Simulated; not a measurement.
# TiAu: the cost of one run

Program: an electronic-structure code. Level of theory: DFT r2SCAN, scalar-relativistic, plane waves, PAW. These are calculated values, not measurements.

### Step 1. The system as given

Symmetry: Pm-3m, No. 221, cubic system. The conventional cell has a = 3.254 Å, b = 3.254 Å, c = 3.254 Å, α = 90.00°, β = 90.00°, γ = 90.00°. Ti (site symmetry m-3m) has 8 Au at 2.82 Å in its first shell of neighbours. Around Au (site symmetry m-3m) lie 8 Ti at 2.82 Å.

As a file:

```xyz
2
Lattice="3.2540 0.0000 0.0000 0.0000 3.2540 0.0000 0.0000 0.0000 3.2540" Properties=species:S:1:pos:R:3 pbc="T T T"
Ti    1.6270    1.6270    1.6270
Au    0.0000    0.0000    0.0000
```

The cell is taken as given, not relaxed at this level.

### Step 2. Zero of energy

The reference gives a free energy of -15668.5350 eV, pressure -1.63 GPa, largest force 0.000 eV/Å and gap on the mesh none (metal). It was computed beforehand with the settings of the runs below.

### Step 3. Next: biaxial against axial strain

The cell is strained by p along both x and y and by q along z, with fractional coordinates fixed.

### Step 4. Point p = -0.080, q = -0.080

File input.yaml:

```yaml
crystal:
  lattice:
    - [2.99368, 0.0, 0.0]
    - [0.0, 2.99368, 0.0]
    - [0.0, 0.0, 2.99368]
  atoms:
    - { symbol: Ti, position: [0.5, 0.5, 0.5] }
    - { symbol: Au, position: [0.0, 0.0, 0.0] }
basis:
  ecutwfc: 500
kpoints:
  mp_grid: { grid: [14, 14, 14] }
hamiltonian:
  xc: r2scan
scf:
  occupations: { method: gaussian, width: 0.15 }
output:
  forces: true
  stress: true
  eigenvalues: true
```

The run is started by

```sh
> dft run input.yaml --threads 1 --pin off --max-ram 2560MiB --backend cpu --events-out ev --progress --plain --runs-dir out
```

Q: Estimate wall time and peak memory on 1 thread of Arm Neoverse V2, shared host.

About 7.2 s, with a peak of 0.41 GiB.
